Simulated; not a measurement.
# Zr3TiO8: the cell at several levels of theory, part 2 of 3

The system is Zr3TiO8, tetragonal host, a generated structure that needn't be the ground state.

Plane waves. The steps go on from the part before.

## Step 3: Relaxing with r2SCAN

The cell of step 2 is the starting point.

File input.yaml:

```yaml
crystal:
  lattice:
    - [3.5670207092, 0.0, 0.0]
    - [0.0, 7.1508989749, 0.0]
    - [0.0, 0.0, 5.312970266]
  atoms:
    - { symbol: Zr, position: [0.5, 0.2486665298, 0.4989125742] }
    - { symbol: Zr, position: [0.0, 0.0, -0.009521149] }
    - { symbol: O, position: [0.5, 0.0, 0.293495055] }
    - { symbol: O, position: [0.0, 0.2622087168, 0.175617811] }
    - { symbol: O, position: [0.0, 0.2481743127, 0.6865743813] }
    - { symbol: O, position: [0.5, 0.0, 0.7978529595] }
    - { symbol: Zr, position: [0.5, 0.7513334702, 0.4989125742] }
    - { symbol: Ti, position: [0.0, 0.5, 0.009695076] }
    - { symbol: O, position: [0.5, 0.5, 0.3347776668] }
    - { symbol: O, position: [0.0, 0.7377912832, 0.175617811] }
    - { symbol: O, position: [0.0, 0.7518256873, 0.6865743813] }
    - { symbol: O, position: [0.5, 0.5, 0.8514908586] }
kpoints:
  mp_grid: { grid: [6, 4, 4] }
hamiltonian:
  xc: r2scan
scf:
  occupations: { method: fermi_dirac, width: 0.02 }
relax:
  f_tol: 0.005
  cell: {}
output:
  write_density: true
  write_potential: true
  elf: true
  volumetric_format: npy
```

The program printed:

```text
Engine: dft, x86_64-unknown-linux-gnu
Pseudopotentials: kind: paw
Pseudopotential: Zr, paw, valence charge 12, recommended cutoff 500 eV (meta_gga), Zr.paw
Pseudopotential: O, paw, valence charge 6, recommended cutoff 500 eV (meta_gga), O.paw
Pseudopotential: Ti, paw, valence charge 12, recommended cutoff 500 eV (meta_gga), Ti.paw
Functional definition: r2SCAN
  parameter k0 = 0.174
  parameter k1 = 0.065
  parameter a1 = 4.9479
  exchange = r2scan_x(k0 = k0, k1 = k1, a1 = a1)
  correlation = r2scan_c
Crystal: 12 atoms, lattice volume = 135.520 Å³
Basis set: ecut = 500 eV, 3473 PW (Γ), exchange–correlation on 108×216×160 points (64 copies of the dense FFT grid, shifted against one another)
Bands: 60, of which v1, the nominal top of the filled ones, is band 48 counted from 1 (47 counted from 0)
Symmetry: 4 space group operations
Space group: Pmm2 (ITA 25), of the structure as read, at distance tolerance 5.1e-5 Å
k-points: 36 of 96 (time reversal used)
Non-local potential: Zr, projectors of the file, l = 0: 3, l = 1: 2, l = 2: 2, l = 3: 2
Non-local potential: O, projectors of the file, l = 0: 2, l = 1: 2, l = 2: 1
Non-local potential: Ti, projectors of the file, l = 0: 3, l = 1: 2, l = 2: 3, l = 3: 1
PAW form: soft (Blöchl's): semilocal exchange-correlation on the pseudo side does not see the compensation charge
PAW frozen core: Zr, regenerated for the run's functional (the file was generated under x = pbe(κ = 0.804, μ = 0.2195149727645171), c = pbe(β = 0.06672455060314922))
PAW frozen core: O, regenerated for the run's functional (the file was generated under x = pbe(κ = 0.804, μ = 0.2195149727645171), c = pbe(β = 0.06672455060314922))
PAW frozen core: Ti, regenerated for the run's functional (the file was generated under x = pbe(κ = 0.804, μ = 0.2195149727645171), c = pbe(β = 0.06672455060314922))
PAW one-centre angular grid: Zr, 590 points (default); XC on 160 Gauss nodes
PAW one-centre angular grid: O, 302 points (default); XC on 160 Gauss nodes
PAW one-centre angular grid: Ti, 590 points (default); XC on 160 Gauss nodes
Initial density: superposition of atomic densities (neutral atoms: chi_scale 0, normalization atom), corrected by the library's trained network
Initial wavefunctions: pseudopotential atomic-orbital guess
Functional: x = r2scan, c = r2scan; τ floored in thin density (d = 2e-4 eV/Å³)
SCF iter   1: F=—  HF=-19659.844762 eV  |F-HF|=—  |Δ(HF+E_count)|=         —  Δρ=1.97e-2  dr2=6.47e-1  dr2_τ=7.56e-1  ethr=1.77e-3  ⟨swp⟩=5.9  Hψ=8238  notcnv=0  defer=39
preconditioner: auto → Resta (q_TF=auto, 2.576 Å⁻¹)  ε∞=4.3  [insulator: Δε(μ)=3.507 eV  Ē_g=16.008 eV  σ=0.020 eV  W_gap=1.00  n_scr=42 (ndim 8)  ℏωp=28.9 eV  f_vac=0.017  D(μ)=0.00/eV (n_scr^D=0)  ε∞_Penn≈4.3]
SCF iter   2: F=—  HF=-19660.025709 eV  |F-HF|=—  |Δ(HF+E_count)|=   1.81e-1  Δρ=1.05e-2  dr2=1.06e-1  dr2_τ=3.42e-2  ethr=6.74e-4  ⟨swp⟩=3.0  Hψ=4315  notcnv=0  defer=263
SCF iter   3: F=—  HF=-19660.014530 eV  |F-HF|=—  |Δ(HF+E_count)|=   1.12e-2  Δρ=4.29e-3  dr2=1.64e-2  dr2_τ=2.03e-3  ethr=1.11e-4  ⟨swp⟩=2.7  Hψ=3060  notcnv=0  defer=263
SCF iter   4: F=—  HF=-19660.013593 eV  |F-HF|=—  |Δ(HF+E_count)|=   9.36e-4  Δρ=1.72e-3  dr2=2.86e-3  dr2_τ=4.88e-4  ethr=1.71e-5  ⟨swp⟩=2.0  Hψ=2896  notcnv=0  defer=263
SCF iter   5: F=—  HF=-19660.013268 eV  |F-HF|=—  |Δ(HF+E_count)|=   3.25e-4  Δρ=4.14e-4  dr2=1.32e-4  dr2_τ=2.31e-5  ethr=2.98e-6  ⟨swp⟩=2.0  Hψ=3053  notcnv=0  defer=263
SCF iter   6: F=—  HF=-19660.013195 eV  |F-HF|=—  |Δ(HF+E_count)|=   7.26e-5  Δρ=1.53e-4  dr2=3.32e-5  dr2_τ=3.21e-6  ethr=1.37e-7  ⟨swp⟩=2.0  Hψ=3477  notcnv=0  defer=263
SCF iter   7: F=—  HF=-19660.013517 eV  |F-HF|=—  |Δ(HF+E_count)|=   3.22e-4  Δρ=5.65e-5  dr2=4.99e-6  dr2_τ=3.29e-7  ethr=3.46e-8  ⟨swp⟩=2.1  Hψ=2901  notcnv=0  defer=263
SCF iter   8: F=—  HF=-19660.013517 eV  |F-HF|=—  |Δ(HF+E_count)|=   2.98e-7  Δρ=1.67e-5  dr2=4.38e-7  dr2_τ=2.77e-8  ethr=5.20e-9  ⟨swp⟩=2.0  Hψ=3011  notcnv=0  defer=263
SCF iter   9: F=—  HF=-19660.013517 eV  |F-HF|=—  |Δ(HF+E_count)|=   3.31e-9  Δρ=8.57e-6  dr2=1.14e-7  dr2_τ=7.12e-9  ethr=1.04e-10  ⟨swp⟩=10.6  Hψ=21080  notcnv=0
SCF iter  10: F=-19660.013517 eV  HF=-19660.013517 eV  |F-HF|=3.18e-9  |Δ(HF+E_count)|=   1.49e-8  Δρ=2.19e-6  dr2=6.47e-9  dr2_τ=8.59e-10  ethr=1.04e-10  ⟨swp⟩=10.1  Hψ=19843  notcnv=0
SCF 1 converged in 10 iterations: F = -19660.013517 eV  dr2 = 6.47e-9
relax step   1: F+E_penalty+E_count = -19660.01351692 eV  Δ(F+E_penalty+E_count) = +0.000e0 eV  max|allowed force component| = 7.771e-2 eV/Å  Δτ_max = 0.0000 Å  P = -4.231 GPa  Ω = 135.520 Å³  (10 SCF iters, dr2 threshold 1.00e-7 eV, accepted)
[... from here on, the SCF cycles and remarks between the steps are left out ...]
relax step   2: F+E_penalty+E_count = -19660.05356534 eV  Δ(F+E_penalty+E_count) = -4.005e-2 eV  max|allowed force component| = 1.667e-1 eV/Å  Δτ_max = 0.0165 Å  P = +0.911 GPa  Ω = 132.112 Å³  energy of the carried Pulay correction = +2.525e-3 eV  (7 SCF iters, dr2 threshold 1.20e-6 eV, accepted)
relax step   3: F+E_penalty+E_count = -19660.05638459 eV  Δ(F+E_penalty+E_count) = -2.819e-3 eV  max|allowed force component| = 6.314e-2 eV/Å  Δτ_max = 0.0124 Å  P = +0.239 GPa  Ω = 132.382 Å³  energy of the carried Pulay correction = +2.323e-3 eV  (5 SCF iters, dr2 threshold 1.20e-6 eV, accepted)
relax step   4: F+E_penalty+E_count = -19660.05766278 eV  Δ(F+E_penalty+E_count) = -1.278e-3 eV  max|allowed force component| = 4.664e-2 eV/Å  Δτ_max = 0.0053 Å  P = -0.061 GPa  Ω = 132.404 Å³  energy of the carried Pulay correction = +2.306e-3 eV  (5 SCF iters, dr2 threshold 6.62e-7 eV, accepted)
relax step   5: F+E_penalty+E_count = -19660.05847848 eV  Δ(F+E_penalty+E_count) = -8.157e-4 eV  max|allowed force component| = 2.418e-2 eV/Å  Δτ_max = 0.0092 Å  P = -0.103 GPa  Ω = 132.233 Å³  energy of the carried Pulay correction = +2.434e-3 eV  (7 SCF iters, dr2 threshold 1.36e-7 eV, accepted)
relax step   6: F+E_penalty+E_count = -19660.05866390 eV  Δ(F+E_penalty+E_count) = -1.854e-4 eV  max|allowed force component| = 7.869e-3 eV/Å  Δτ_max = 0.0036 Å  P = -0.003 GPa  Ω = 132.125 Å³  energy of the carried Pulay correction = +2.515e-3 eV  (5 SCF iters, dr2 threshold 9.53e-8 eV, accepted)
relax step   7: F+E_penalty+E_count = -19660.05867805 eV  Δ(F+E_penalty+E_count) = -1.416e-5 eV  max|allowed force component| = 6.215e-3 eV/Å  Δτ_max = 0.0012 Å  P = -0.005 GPa  Ω = 132.127 Å³  energy of the carried Pulay correction = +2.514e-3 eV  (7 SCF iters, dr2 threshold 3.87e-9 eV, accepted)
relax step   8: F+E_penalty+E_count = -19660.05868437 eV  Δ(F+E_penalty+E_count) = -6.313e-6 eV  max|allowed force component| = 2.419e-3 eV/Å  Δτ_max = 0.0008 Å  P = -0.002 GPa  Ω = 132.125 Å³  energy of the carried Pulay correction = +2.515e-3 eV  (6 SCF iters, dr2 threshold 2.41e-9 eV, accepted)
relax step   9: F+E_penalty+E_count = -19660.05614897 eV  Δ(F+E_penalty+E_count) = +2.535e-3 eV  max|allowed force component| = 2.417e-3 eV/Å  Δτ_max = 0.0000 Å  P = +0.010 GPa  Ω = 132.125 Å³  stress off target by 1.51e-2 GPa  SCF on the basis re-selected at this cell (its energy is not comparable with the rows above)  (6 SCF iters)
basis re-selected at this cell: Δ(F+E_penalty+E_count) = +2.535e-3 eV, ΔP = +0.012 GPa vs the last step (what re-selecting the basis moved, of the pressure what is left beyond the Pulay correction that the steps carried, after the strain that the cell walked since its last selection, with what the two solves' SCF thresholds leave and, on support functions, any second-order correction that the steps lacked; it is no measure of the basis error at this ecutwfc). This SCF's stress stands 1.51e-2 GPa from its target on what of the cell is left free (relax.cell.stress_tol is 5.00e-2 GPa) and its largest allowed force component is 2.42e-3 eV/Å (relax.f_tol is 5.00e-3 eV/Å): within both
SCF converged after 6 iterations
Free energy (F): -19660.056149 eV
Harris-Foulkes:  -19660.056149 eV  (|F-HF|=1.82e-11)
Internal energy: -19660.056149 eV  (E = F + TS)
E sigma→0 (E₀):  -19660.056149 eV
Fermi energy:    12.091706 eV
--- Per-component energies (eV) ---
  E_band       = -480.253158
  E_kinetic    = 2693.545949
  E_local      = -4987.355075  (includes V_loc(G=0)·N_el)
  E_nonlocal   = 606.067586
  E_hartree    = 1720.010569
  E_xc         = -1157.930390
  E_vxc        = -1625.484351  (∫ρ·V_xc dr)
  E_paw        = -11242.593946  (= ΣΔE_a)
  E_vpaw       = -707.679776  (= ΣTr[D̂ρ^β])
  E_aug_tail   = 0.008333  (compensation charges beyond the density's cutoff)
  E_vtau       = 100.622967  (kinetic-family band-sum trace: ∫τ·v_τ [+ j·A + Jᵃ·Aᵃ] dr)
  E_ewald      = -7290.805967
  E_core_change = -1.003209  (= ΣΔE_core)
  E_smearing   = -0.000000  (= −TS)
  E_closure    = 0.000000  (closes the sum)
  Σ components = -19660.056149   (vs F -19660.056149, Δ=0.00e0)
--- Forces (eV/Å), atoms counted from 1 ---
  atom   1  Zr     0.00000000     0.00241698    -0.00128075
  atom   2  Zr    -0.00000000     0.00000000     0.00203422
  atom   3  O     -0.00000000     0.00000000    -0.00045253
  atom   4  O      0.00000000    -0.00010719    -0.00045555
  atom   5  O     -0.00000000    -0.00043931     0.00087657
  atom   6  O      0.00000000     0.00000000    -0.00053235
  atom   7  Zr     0.00000000    -0.00241698    -0.00128075
  atom   8  Ti     0.00000000     0.00000000    -0.00111433
  atom   9  O     -0.00000000     0.00000000     0.00234179
  atom  10  O      0.00000000     0.00010719    -0.00045555
  atom  11  O     -0.00000000     0.00043931     0.00087657
  atom  12  O      0.00000000     0.00000000    -0.00057683
  max |Σ_I F_I| component: 1.95e-5 eV/Å
--- Stress (GPa, compression-positive) ---
        0.015097       0.000000       0.000000
        0.000000       0.003038       0.000000
        0.000000       0.000000       0.012866
  P = ⅓ Tr σ = 0.0103 GPa (0.103 kbar)
--- Band table (eV; the first three rows and the last of 36) ---
  k-point 0: bands = ["-48.4082", "-38.6778", "-38.3535", "-38.3325", "-23.6141", "-23.5704", "-23.4542", "-16.3925", "-16.2569", "-16.1379", "-15.9401", "-15.8582", "-15.8056", "-15.6411", "-15.6295", "-15.6175", "-8.2831", "-7.1878", "-7.1090", "-6.8396", "-6.5519", "-6.4916", "-6.4559", "-6.0405", "5.4892", "5.6396", "5.7420", "5.8877", "6.0598", "6.2355", "7.3054", "7.3115", "7.3577", "7.4304", "7.8172", "7.9811", "8.1290", "8.2859", "8.7512", "8.8212", "8.8470", "9.0778", "9.2165", "9.9352", "10.1366", "10.2661", "10.3238", "10.3951", "13.7649", "13.9554", "15.0129", "15.1386", "15.4357", "15.8912", "15.9071", "16.0905", "16.2180", "16.3873", "16.5869", "17.6003"]
[... 3 lines left out ...]
--- Relaxed structure (8 steps of the walk, 8 accepted, 1 SCFs on fresh bases) ---
  F+E_penalty+E_count = -19660.05614897 eV   max|allowed force component| = 2.417e-3 eV/Å   (the final SCF, on the basis selected at the relaxed cell)
  cell:  # Å, volume = 132.1252 Å³
    - [3.54888288926146, 0.0, 0.0]
    - [0.0, 7.100357359439162, 0.0]
    - [0.0, 0.0, 5.2434077417515335]
  atoms:
    - { symbol: Zr, position: [0.49999999999999994, 0.2501077590495439, 0.49960693370328685] }
    - { symbol: Zr, position: [-1.4060592781456752e-37, 1.2318930364371303e-20, -0.008225122295107593] }
    - { symbol: O, position: [0.49999999999999994, 1.2318930364371303e-20, 0.2924166056887877] }
    - { symbol: O, position: [-1.4060592781456752e-37, 0.26236358937170745, 0.1794225596243078] }
    - { symbol: O, position: [-1.4060592781456752e-37, 0.25081612298150413, 0.691047851346704] }
    - { symbol: O, position: [0.49999999999999994, 1.2318930364371303e-20, 0.7953990532332069] }
    - { symbol: Zr, position: [0.49999999999999994, 0.7498922409504558, 0.49960693370328685] }
    - { symbol: Ti, position: [-1.4060592781456752e-37, 0.49999999999999994, 0.008217840987540458] }
    - { symbol: O, position: [0.49999999999999994, 0.49999999999999994, 0.32674006617369455] }
    - { symbol: O, position: [-1.4060592781456752e-37, 0.7376364106282923, 0.1794225596243078] }
    - { symbol: O, position: [-1.4060592781456752e-37, 0.749183877018496, 0.691047851346704] }
    - { symbol: O, position: [0.49999999999999994, 0.49999999999999994, 0.84529686676328] }
```

It took 58 s on 1 × NVIDIA H100 80GB HBM3 with 2 threads of AMD EPYC 7R13 (Zen 3), shared host; peak host memory 1.4 GiB.

The path of the relaxation:

| step | energy change (meV/atom) | largest force (eV/Å) | pressure (GPa) | volume (Å³/atom) |
| --- | --- | --- | --- | --- |
| 1 | 0.0 | 0.0777 | -4.23 | 11.293 |
| 2 | -3.3 | 0.1667 | 0.91 | 11.009 |
| 3 | -3.6 | 0.0631 | 0.24 | 11.032 |
| 4 | -3.7 | 0.0466 | -0.06 | 11.034 |
| 5 | -3.7 | 0.0242 | -0.10 | 11.019 |
| 6 | -3.8 | 0.0079 | 0.00 | 11.010 |
| 7 | -3.8 | 0.0062 | 0.00 | 11.011 |
| 8 | -3.8 | 0.0024 | 0.00 | 11.010 |
| 9 | -3.6 | 0.0024 | 0.01 | 11.010 |

Step 9 solves the same cell on a plane-wave basis chosen anew, so the energy can jump there without a move.

The table lists every geometry solved, with passes on a fresh basis, whose energies don't compare exactly with the rows above.

|  | before | after | change |
| --- | --- | --- | --- |
| a (Å) | 3.567 | 3.549 | -0.51 % |
| b (Å) | 7.151 | 7.100 | -0.71 % |
| c (Å) | 5.313 | 5.243 | -1.31 % |
| volume (Å³/atom) | 11.293 | 11.010 | -2.51 % |
| shortest distance (Å) | 1.915 | 1.911 | -0.21 % |
| space group | Pmm2 | Pmm2 | same |

Density in a lattice plane of the grid's cell (edges 7.10 and 5.24 Å, at 1.000 of the third edge), which holds Zr and O and Ti.

Ten even steps from ' ' (0.03 e/Å³) to '@' (9.93 e/Å³):
```
==--::              ..++**++..              ::--
::..                    ..                    ..
          ::--::                  ::--::        
        ..++##++..              ..++##++..      
        ..==**==..              ..==**==..      
          ......                  ......        
                                                
                                                
                                                
          ..::::                  ::::..        
        ..--**++::              ::++**--..      
....    ..==**++::    ......    ::++**==..    ..
==--..    ..::....  ::**%%**::  ....::..    ..--
::----..            --%%@@%%--            ..----
```
Columns run along the first of these edges and rows up along the second, over one cell in 24 and 14 even steps from the bottom left corner. Atoms in the plane (fractional): Zr at (0.00, 0.99), O at (0.26, 0.18), O at (0.25, 0.69), Ti at (0.50, 0.01), O at (0.74, 0.18), O at (0.75, 0.69).

ELF in the same plane.

Ten even steps from ' ' (0.00) to '@' (0.85):
```
**%%@@++          ..##%%**%%##..          ++@@%%
@@%%++..--**####==....--==--....==####**--..++%%
::....==@@@@@@@@@@**..      ..**@@@@@@@@@@==....
    ::##@@##--##@@%%--      --%%@@##--##@@##::  
    --##@@%%++%%@@%%==      ==%%@@%%++%%@@##--  
    ::**%%@@@@@@%%**::      ::**%%@@@@@@%%**::  
      ::==++++==--::          ::--==++++==::    
          ......                  ......        
      ..--++****++::          ::++****++--..    
      ==%%@@@@@@@@**::      ::**@@@@@@@@%%==    
..    ++@@%%++**@@%%::      ::%%@@**++%%@@++    
%%##::--@@%%++**@@**..==**==..**@@**++%%@@--::##
%%%%%%--++@@@@@@%%--++**==**++--%%@@@@@@++--%%%%
  ==@@++..==++++::::##--  --##::::++++==..++@@==
```
Columns run along the first of these edges and rows up along the second, over one cell in 24 and 14 even steps from the bottom left corner. Atoms in the plane (fractional): Zr at (0.00, 0.99), O at (0.26, 0.18), O at (0.25, 0.69), Ti at (0.50, 0.01), O at (0.74, 0.18), O at (0.75, 0.69).

Both are smooth fields of the valence electrons: close to the nuclei they are not physical.

The highest ELF values outside the cores: 0.84 in the shell around O, 0.6 Å from O.

(Continued in part 3 of 3.)
